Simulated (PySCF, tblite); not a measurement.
**C5H11BrSi2: geometry, infrared bands and NMR shifts**

Wanted: the infrared bands and NMR shifts of C5H11BrSi2 (`[SiH3]C1=C[SiH2]C[C@@H]1CBr`), by calculation.

Computed with tblite 0.8.0 and PySCF 2.14.0, with density-fitted response routines of our own, on a single molecule in the gas phase. Atoms are numbered from 0 throughout.

### 1 Starting geometry

19 atoms, charge 0, multiplicity 1; geometry from: force field or distance geometry start.

Bonds of the start (Å): Si0–C1 1.89, C1–C2 1.31, C2–Si3 1.88, Si3–C4 1.90, C4–C5 1.48, C5–C6 1.53, C6–Br7 1.96, C5–C1 1.44, Si0–H8 1.45, Si0–H9 1.47, Si0–H10 1.48, C2–H11 1.08, Si3–H12 1.42, Si3–H13 1.44, C4–H14 1.09, C4–H15 1.11, C5–H16 1.12, C6–H17 1.10, C6–H18 1.10.

### 2 Relaxing the molecule with GFN2-xTB

What the job is given:

```
{"job": {"kind": "relax", "xc": "GFN2-xTB", "basis": "xTB"}, "charge": 0, "multiplicity": 1}
Si     2.086400    -1.240800     0.575000
C      0.786600     0.054200     0.117700
C      1.070500     1.332500     0.214400
Si    -0.466400     2.277300    -0.325200
C     -1.563800     0.753300    -0.030100
C     -0.540800    -0.279100    -0.330400
C     -1.069800    -1.571300     0.295000
Br    -1.123100    -1.367500     2.240800
H      1.448900    -2.473900     1.010900
H      2.954500    -0.644400     1.598000
H      2.909700    -1.569500    -0.604300
H      2.003300     1.782300     0.532700
H     -0.322200     2.598300    -1.704200
H     -0.786100     3.355600     0.573800
H     -1.916200     0.831100     1.000900
H     -2.399000     0.789000    -0.763500
H     -0.542500    -0.466100    -1.433800
H     -0.426100    -2.438000     0.089100
H     -2.113700    -1.713600    -0.033800
```

On the command line:

```
$ OMP_NUM_THREADS=1 python probes_run.py task.json out
```

One launch serves the whole session: the jobs run in the order shown.

What it wrote:

```text
step      E/eV     max force
  0    -647.73203    3.284
  1    -648.00395    1.022
  2    -648.06938    0.829
  3    -648.13268    0.628
  4    -648.18257    0.495
  5    -648.20600    0.267
  6    -648.21821    0.263
  7    -648.23026    0.271
  8    -648.24350    0.299
  9    -648.25667    0.307
 10    -648.26666    0.200
 11    -648.27270    0.172
 12    -648.27653    0.140
 13    -648.28008    0.126
 14    -648.28310    0.121
 15    -648.28508    0.087
 16    -648.28643    0.078
 17    -648.28762    0.091
 18    -648.28865    0.082
 19    -648.28940    0.062
 20    -648.28999    0.068
 21    -648.29064    0.080
 22    -648.29150    0.078
 23    -648.29241    0.080
 24    -648.29313    0.057
 25    -648.29369    0.057
 26    -648.29426    0.064
 27    -648.29490    0.064
 28    -648.29551    0.052
 29    -648.29597    0.047
 30    -648.29632    0.045
 31    -648.29666    0.045
 32    -648.29700    0.044
 33    -648.29734    0.045
 34    -648.29771    0.053
 35    -648.29820    0.062
 36    -648.29888    0.071
 37    -648.29971    0.071
 38    -648.30052    0.055
 39    -648.30122    0.065
 40    -648.30182    0.064
 41    -648.30239    0.058
 42    -648.30300    0.051
 43    -648.30369    0.073
 44    -648.30444    0.081
 45    -648.30515    0.063
 46    -648.30576    0.059
 47    -648.30635    0.059
 48    -648.30705    0.072
 49    -648.30794    0.079
 50    -648.30897    0.078
 51    -648.30993    0.057
 52    -648.31069    0.075
 53    -648.31128    0.066
 54    -648.31184    0.063
 55    -648.31245    0.066
 56    -648.31306    0.058
 57    -648.31357    0.074
 58    -648.31383    0.093
 59    -648.31435    0.059
 60    -648.31480    0.057
 61    -648.31558    0.048
 62    -648.31590    0.059
 63    -648.31624    0.048
 64    -648.31645    0.028
 65    -648.31671    0.046
 66    -648.31700    0.045
 67    -648.31728    0.038
 68    -648.31753    0.035
 69    -648.31776    0.062
 70    -648.31802    0.067
 71    -648.31838    0.057
 72    -648.31893    0.060
 73    -648.31921    0.045
 74    -648.31964    0.056
 75    -648.32039    0.068
 76    -648.32135    0.062
 77    -648.32186    0.187
 78    -648.32418    0.112
 79    -648.32541    0.103
 80    -648.32744    0.173
 81    -648.32851    0.079
 82    -648.32994    0.099
 83    -648.33174    0.120
 84    -648.33315    0.106
 85    -648.33602    0.158
 86    -648.34148    0.179
 87    -648.34621    0.129
 88    -648.34958    0.106
 89    -648.34982    0.195
 90    -648.34689    0.323
 91    -648.35412    0.110
 92    -648.35601    0.094
 93    -648.35907    0.148
 94    -648.36227    0.086
 95    -648.36377    0.091
 96    -648.36475    0.073
 97    -648.36579    0.070
 98    -648.36682    0.063
 99    -648.36765    0.058
100    -648.36834    0.057
101    -648.36901    0.039
102    -648.36954    0.036
103    -648.36975    0.034
104    -648.36996    0.041
105    -648.37020    0.040
106    -648.37049    0.051
107    -648.37075    0.036
108    -648.37091    0.027
109    -648.37099    0.024
110    -648.37106    0.022
111    -648.37116    0.026
112    -648.37126    0.021
113    -648.37135    0.021
114    -648.37142    0.016
115    -648.37150    0.018
116    -648.37159    0.022
117    -648.37167    0.020
118    -648.37173    0.017
119    -648.37178    0.022
120    -648.37184    0.024
121    -648.37194    0.027
122    -648.37205    0.026
123    -648.37213    0.016
124    -648.37217    0.013
125    -648.37220    0.013
126    -648.37224    0.016
127    -648.37230    0.023
128    -648.37239    0.029
129    -648.37249    0.033
130    -648.37259    0.028
131    -648.37267    0.019
132    -648.37274    0.015
133    -648.37279    0.015
134    -648.37282    0.013
135    -648.37285    0.013
136    -648.37288    0.013
137    -648.37291    0.014
138    -648.37295    0.014
139    -648.37300    0.016
140    -648.37307    0.016
141    -648.37314    0.019
142    -648.37323    0.021
143    -648.37331    0.022
144    -648.37340    0.029
145    -648.37349    0.026
146    -648.37359    0.028
147    -648.37370    0.025
148    -648.37381    0.026
149    -648.37394    0.028
150    -648.37407    0.028
151    -648.37421    0.032
152    -648.37434    0.032
153    -648.37452    0.032
154    -648.37468    0.032
155    -648.37486    0.035
156    -648.37500    0.027
157    -648.37512    0.021
158    -648.37519    0.016
159    -648.37525    0.012
160    -648.37529    0.016
161    -648.37531    0.013
162    -648.37534    0.011
163    -648.37536    0.008
```

Along the way: (not every step is listed)

```csv
step,energy from step 0 (eV),largest force (eV/Å)
0,0.0000,3.2840
1,-0.2719,1.0220
2,-0.3374,0.8287
3,-0.4007,0.6277
4,-0.4505,0.4946
5,-0.4740,0.2669
6,-0.4862,0.2630
7,-0.4982,0.2709
8,-0.5115,0.2995
23,-0.5604,0.0799
38,-0.5685,0.0545
53,-0.5793,0.0663
68,-0.5855,0.0352
83,-0.5997,0.1202
98,-0.6348,0.0629
113,-0.6393,0.0214
128,-0.6404,0.0289
143,-0.6413,0.0222
158,-0.6432,0.0164
159,-0.6432,0.0122
160,-0.6433,0.0164
161,-0.6433,0.0135
162,-0.6433,0.0111
163,-0.6433,0.0078
```

Distances of close pairs at the start and the end, largest changes first:

```
   bond  before (Å)  after (Å)  change (Å)
  C1–C5       1.440      1.512      +0.072
  C4–C5       1.484      1.538      +0.054
Si3–H12       1.423      1.466      +0.043
  C1–C2       1.313      1.336      +0.023
 C4–H15       1.112      1.090      -0.022
Si3–H13       1.440      1.462      +0.022
 C5–H16       1.119      1.099      -0.020
 C6–H18       1.104      1.090      -0.014
```

The final coordinates are the input of the step that follows.

### 3 Harmonic vibrations with GFN2-xTB

What the job is given:

```
{"job": {"kind": "ir", "xc": "GFN2-xTB", "basis": "xTB"}, "charge": 0, "multiplicity": 1}
Si     2.222452    -1.298936     0.292242
C      0.851046    -0.017051     0.098881
C      0.978567     1.267452     0.441599
Si    -0.586386     2.267917     0.168268
C     -1.392821     0.771741    -0.701819
C     -0.510431    -0.450280    -0.395808
C     -1.159373    -1.376813     0.624896
Br    -1.423724    -0.505041     2.345191
H      2.102812    -1.961418     1.595428
H      3.515276    -0.628338     0.185849
H      2.066259    -2.305119    -0.765904
H      1.908284     1.644502     0.837962
H     -0.403534     3.398140    -0.747676
H     -1.271543     2.688229     1.389125
H     -2.420097     0.592135    -0.388788
H     -1.423007     0.933918    -1.779033
H     -0.380817    -1.063196    -1.299220
H     -0.535266    -2.247825     0.823876
H     -2.147499    -1.700767     0.297798
```

What it wrote:

```text
mode    cm-1     km/mol
  1      46.7      1.32
  2      69.2      1.04
  3      77.4      0.34
  4     129.8      1.17
  5     161.9      0.52
  6     189.3      0.64
  7     281.1      0.94
  8     349.7      0.31
  9     382.5      2.62
 10     430.2      2.33
 11     495.1     14.20
 12     499.9     42.10
 13     518.5    101.78
 14     540.8     48.31
 15     571.7     22.83
 16     629.3    162.41
 17     642.1     19.81
 18     709.9     33.06
 19     765.4     28.32
 20     776.9    225.26
 21     782.5    508.87
 22     795.9    135.78
 23     797.4    122.70
 24     800.0    209.11
 25     819.8      7.74
 26     846.9     13.11
 27     896.5     12.01
 28     943.0      9.85
 29    1050.5     35.68
 30    1078.3      8.84
 31    1145.7      2.06
 32    1162.8      1.82
 33    1206.3     15.00
 34    1227.6     14.49
 35    1234.2     24.09
 36    1284.5     27.39
 37    1306.7      4.39
 38    1439.3      7.63
 39    1489.2      5.95
 40    1616.5      2.21
 41    2222.2    317.47
 42    2237.3     23.88
 43    2239.3    671.30
 44    2281.6    222.64
 45    2292.7    325.97
 46    2877.8     35.00
 47    2984.4     15.92
 48    2988.1     48.44
 49    2990.4     16.71
 50    3007.3     21.39
 51    3077.9     32.45
```

Which atoms move in the most intense modes:

| cm⁻¹ | km/mol | atoms |
| --- | --- | --- |
| 629 | 162.4 | H12 42 %, H13 38 % |
| 777 | 225.3 | H9 47 %, H10 39 % |
| 782 | 508.9 | H8 21 %, H10 20 %, H9 18 %, H13 12 % |
| 800 | 209.1 | H11 25 %, C2 19 %, Si3 12 % |
| 2222 | 317.5 | H10 93 % |
| 2239 | 671.3 | H12 49 %, H8 47 % |
| 2282 | 222.6 | H13 94 % |
| 2293 | 326.0 | H9 97 % |

### 4 Nuclear shieldings: PBE0/pcSseg-1

Same as in step 3 but for these lines:

```diff
@@ -1,2 +1,2 @@
-{"job": {"kind": "ir", "xc": "GFN2-xTB", "basis": "xTB"}, "charge": 0, "multiplicity": 1}
+{"job": {"kind": "nmr", "xc": "PBE0", "basis": "pcSseg-1"}, "charge": 0, "multiplicity": 1}
 Si     2.222452    -1.298936     0.292242
```

With the program's defaults for keys left out, this is: GIAO PBE0/pcSseg-1 NMR shielding, non-relativistic, gas phase.

What it wrote:

```text
coarse grid: 73248 points
cycle   1  E = -3349.1155858989  dE = -4.534e-01  |g| = 7.805e-01  |ddm| = 4.067e+00
cycle   2  E = -3349.0973812573  dE =  1.820e-02  |g| = 5.836e-01  |ddm| = 9.272e-01
cycle   3  E = -3349.1566981526  dE = -5.932e-02  |g| = 2.006e-01  |ddm| = 7.463e-01
cycle   4  E = -3349.1671965814  dE = -1.050e-02  |g| = 3.994e-02  |ddm| = 2.347e-01
cycle   5  E = -3349.1673915319  dE = -1.950e-04  |g| = 1.867e-02  |ddm| = 4.540e-02
cycle   6  E = -3349.1674822996  dE = -9.077e-05  |g| = 3.469e-03  |ddm| = 2.072e-02
cycle   7  E = -3349.1674848856  dE = -2.586e-06  |g| = 9.965e-04  |ddm| = 4.443e-03
final grid: 152064 points
cycle   8  E = -3349.1675556439  dE =  1.656e-08  |g| = 1.228e-03  |ddm| = 3.862e-03
cycle   9  E = -3349.1675553524  dE =  2.915e-07  |g| = 1.629e-03  |ddm| = 2.631e-03
cycle  10  E = -3349.1675559884  dE = -6.360e-07  |g| = 2.299e-04  |ddm| = 1.625e-03
cycle  11  E = -3349.1675560013  dE = -1.294e-08  |g| = 2.526e-05  |ddm| = 2.384e-04
cycle  12  E = -3349.1675560015  dE = -1.473e-10  |g| = 1.229e-05  |ddm| = 3.957e-05
converged SCF energy = -3349.1675560015

GIAO shielding tensors (ppm)
atom      isotropic    diamagn.    paramagn.     s11        s22        s33       span
  0 Si     426.412     881.091    -454.679    380.719    430.178    468.338     87.618
  1 C       16.626     260.501    -243.874    -99.329      0.473    148.735    248.064
  2 C       31.327     256.567    -225.240    -83.603     22.580    155.005    238.608
  3 Si     374.854     879.820    -504.966    313.775    376.134    434.653    120.878
  4 C      171.585     250.873     -79.288    149.198    166.232    199.325     50.127
  5 C      129.510     245.933    -116.423    115.297    124.314    148.919     33.622
  6 C      132.830     247.873    -115.043     97.447    146.633    154.410     56.963
  7 Br    2456.138    3124.211    -668.072   2135.282   2244.257   2988.876    853.595
  8 H       27.381      29.163      -1.782     23.513     27.014     31.617      8.104
  9 H       27.524      29.038      -1.514     23.646     25.989     32.936      9.290
 10 H       27.598      29.562      -1.964     23.700     26.585     32.509      8.809
 11 H       24.694      31.636      -6.942     22.476     24.303     27.302      4.826
 12 H       27.040      28.569      -1.529     23.372     24.028     33.722     10.350
 13 H       26.877      28.684      -1.807     22.812     26.147     31.671      8.859
 14 H       30.928      30.992      -0.064     25.812     30.416     36.557     10.744
 15 H       30.427      30.756      -0.329     24.579     27.498     39.204     14.625
 16 H       28.049      32.786      -4.737     23.224     27.023     33.900     10.676
 17 H       27.959      30.815      -2.856     22.007     26.816     35.053     13.046
 18 H       27.865      30.342      -2.477     21.515     26.657     35.422     13.906
```

It took 2.1 min on 1 thread of Intel Xeon at 2.70GHz, shared host; peak memory 1 GiB.

The references, computed at this level on geometries of the same kind, shield at (ppm): 1H TMS 31.72, 13C TMS 186.9, 29Si TMS 349.2, 79Br HBr 2622. Their shielding less the atom's gives the shift. The references are single molecules in the gas phase. Atoms listed in one row are averaged.

```
      atoms                                                environment  σ (ppm)  δ (ppm)  δ scaled to CDCl3
         C1                            fully substituted alkene carbon     16.6    170.3              164.3
         C2                                                  alkene CH     31.3    155.6              149.9
         C5                                             allylic sp3 CH    129.5     57.4               54.1
         C6                                       sp3 CH2 bonded to Br    132.8     54.1               36.0
         C4                                       sp3 CH2 bonded to Si    171.6     15.3               13.1
        H11                                   hydrogen on an alkene CH    24.69     7.02               6.73
        H13  hydrogen on a silicon bonded to 2 C, in a 5-membered ring    26.88     4.84                  –
        H12  hydrogen on a silicon bonded to 2 C, in a 5-membered ring    27.04     4.68                  –
H8, H9, H10                          hydrogen on a silicon bonded to C    27.50     4.22                  –
        H18                        hydrogen on an sp3 CH2 bonded to Br    27.86     3.85               3.74
        H17                        hydrogen on an sp3 CH2 bonded to Br    27.96     3.76               3.65
        H16                              hydrogen on an allylic sp3 CH    28.05     3.67               3.56
        H15                        hydrogen on an sp3 CH2 bonded to Si    30.43     1.29               1.32
        H14                        hydrogen on an sp3 CH2 bonded to Si    30.93     0.79               0.85
        Si3           silicon bonded to 2 C, 2 H, in a 5-membered ring    374.9    -25.7                  –
        Si0                                   silicon bonded to C, 3 H    426.4    -77.3                  –
        Br7                                        bromine bonded to C     2456      166                  –
```

The scaled column applies a straight-line fit of computed shieldings to shifts measured in CDCl3, with any fitted terms for Cl, Br or S neighbours (root-mean-square error 0.16 ppm for H, 1.9 ppm for C).

The run also stored atomic charges by several schemes (e):

| atoms | Mulliken | IAO | Hirshfeld | ESP fit |
| --- | --- | --- | --- | --- |
| Si0 | 0.53 | 0.58 | 0.30 | 0.34 |
| C1 | -0.38 | -0.24 | -0.09 | -0.19 |
| C2 | -0.29 | -0.41 | -0.14 | -0.33 |
| Si3 | 0.70 | 0.74 | 0.32 | 0.50 |
| C4 | -0.45 | -0.55 | -0.17 | -0.55 |
| C5 | -0.26 | -0.10 | -0.03 | 0.42 |
| C6 | -0.15 | -0.28 | -0.04 | -0.77 |
| Br7 | -0.17 | -0.07 | -0.02 | -0.04 |

Mayer bond orders: Si0–C1 0.86, C1–C2 1.90, C2–Si3 0.88, Si3–C4 0.90, C4–C5 1.00, C5–C6 1.00, C6–Br7 0.99, C5–C1 0.97.

Ring of atoms C1, C2, Si3, C4, C5: NICS(0) -2.7, NICS(1) -4.4, NICS(1)zz -8.4 ppm (means of both faces).

The two faces differ (NICS(1)zz -4.9 and -11.9 ppm).

The fields below are evaluated on a grid from the run's orbitals.

Frontier orbitals at PBE0/pcSseg-1, with the share of their density that lies nearest to each atom:

```csv
orbital,energy (eV),lies on
HOMO,-7.56,"Br7 28 %; C1, C2 about 25 % each"
LUMO,-0.73,"C1, C2 about 29 % each; H11 7 %"
```

ELF in a plane through or near 6 of the atoms.

Values, 10 rows by 14 columns:
```
0.00 0.00 0.00 0.00 0.00 0.00 0.00 0.00 0.00 0.00 0.00 0.00 0.00 0.00
0.00 0.00 0.00 0.00 0.00 0.00 0.01 0.01 0.00 0.00 0.00 0.00 0.00 0.00
0.00 0.00 0.11 0.84 0.31 0.03 0.97 0.92 0.04 0.04 0.22 0.09 0.00 0.00
0.00 0.01 0.36 0.95 0.77 0.03 0.68 0.41 0.88 0.17 0.56 0.25 0.02 0.00
0.00 0.02 0.28 0.54 0.09 0.82 0.68 0.73 0.54 0.40 0.22 0.22 0.02 0.00
0.00 0.02 0.45 0.92 0.54 0.32 0.35 0.23 0.15 0.55 0.21 0.03 0.00 0.00
0.00 0.00 0.01 0.04 0.08 0.94 0.64 0.62 0.04 0.49 0.76 0.02 0.00 0.00
0.00 0.00 0.00 0.00 0.70 0.96 0.61 0.99 0.45 0.01 0.03 0.00 0.00 0.00
0.00 0.00 0.00 0.00 0.00 0.02 0.14 0.95 0.39 0.00 0.00 0.00 0.00 0.00
0.00 0.00 0.00 0.00 0.00 0.00 0.00 0.00 0.00 0.00 0.00 0.00 0.00 0.00
```
The map spans 11.2 Å across and 10.7 Å up, centred on the molecule. Atoms in the plane (x, y in Å): C2 (0.2, 1.6), Si3 (2.0, 1.2), C6 (-0.2, -1.8), H11 (-0.2, 2.5), H17 (-1.3, -1.9), H18 (0.3, -2.7).

log10 of the density (e/Å³) in the same plane.

Ten even steps from ' ' (-4.0) to '@' (1.4):
```
                                                        
                                                        
          ..............::::::..............            
      ....::::::::::::--======--::::::::::::::....      
    ..::::----==------==++++++====------------::..      
    ::----==++++++====++**####**++++++++++====--::..    
  ..::--==++****++++++++**######**********++==--::..    
  ..::--==++******++****####%%######@@@@****++----::    
  ..::====++**####****########******%%%%**++==--::..    
  ..::==++****##********##****++++******++++==--::..    
  ..::--==++******++++********++++******++==--::::      
  ..::----==++++====++++********++++++++++==--::..      
    ..::::------==++**########**++++++++++==::..        
      ......::--==**######@@##**++========--::          
            ..::==++******####**++==----::..            
              ..::--====++******==--::....              
                ..::----====++==----..                  
                    ....::::--::::..                    
                                                        
                                                        
```
The map spans 11.2 Å across and 10.7 Å up, centred on the molecule. Atoms in the plane (x, y in Å): C2 (0.2, 1.6), Si3 (2.0, 1.2), C6 (-0.2, -1.8), H11 (-0.2, 2.5), H17 (-1.3, -1.9), H18 (0.3, -2.7).

On the surface of density 0.002 e/bohr³ the electrostatic potential runs from -0.78 V near Br7 to 1.06 V near H17.

### 5 Results

| quantity | value |
| --- | --- |
| strongest single infrared mode (GFN2-xTB) | 2239 cm⁻¹, 671 km/mol |
| zero-point energy (GFN2-xTB) | 84.9 kcal/mol |
| 13C shifts against TMS (PBE0/pcSseg-1) | 170.3, 155.6, 57.4, 54.1, 15.3 ppm |
| 1H shifts against TMS (PBE0/pcSseg-1, means over atoms taken as alike) | 7.02, 4.84, 4.68, 4.22, 3.85, 3.76, 3.67, 1.29, 0.79 ppm |
| 29Si shifts against TMS (PBE0/pcSseg-1) | -25.7, -77.3 ppm |
| 79Br shifts against HBr (PBE0/pcSseg-1) | 166 ppm |
| surface potential, least and greatest | -0.78 V and 1.06 V |

In words: The optimisation took 163 steps and gained 0.643 eV; among the close pairs (by a distance rule), C1–C5 changed most, from 1.440 to 1.512 Å. All 51 modes are real, so the xTB geometry is a minimum. Unscaled tight-binding wavenumbers are off by several per cent, some by more. Its intensities can rank the bands wrongly. C6 stands next to heavy halogen, whose spin-orbit shielding this run leaves out, so the computed shift lies too far downfield, most of all for carbon beside Br or I. H11 (hydrogen on an alkene CH) lies farthest downfield among hydrogen, at 7.02 ppm; olefinic region. At PBE0/pcSseg-1: Shielding is most anisotropic at Br7 (span 854 ppm, paramagnetic term -668 ppm). At PBE0/pcSseg-1, counted by nearest atom on the grid, the HOMO lies on Br7 28 %; C1, C2 about 25 % each, the LUMO on C1, C2 about 29 % each; H11 7 %. Spin-orbit coupling is left out, which matters for shieldings and couplings at and beside the heavy atoms.
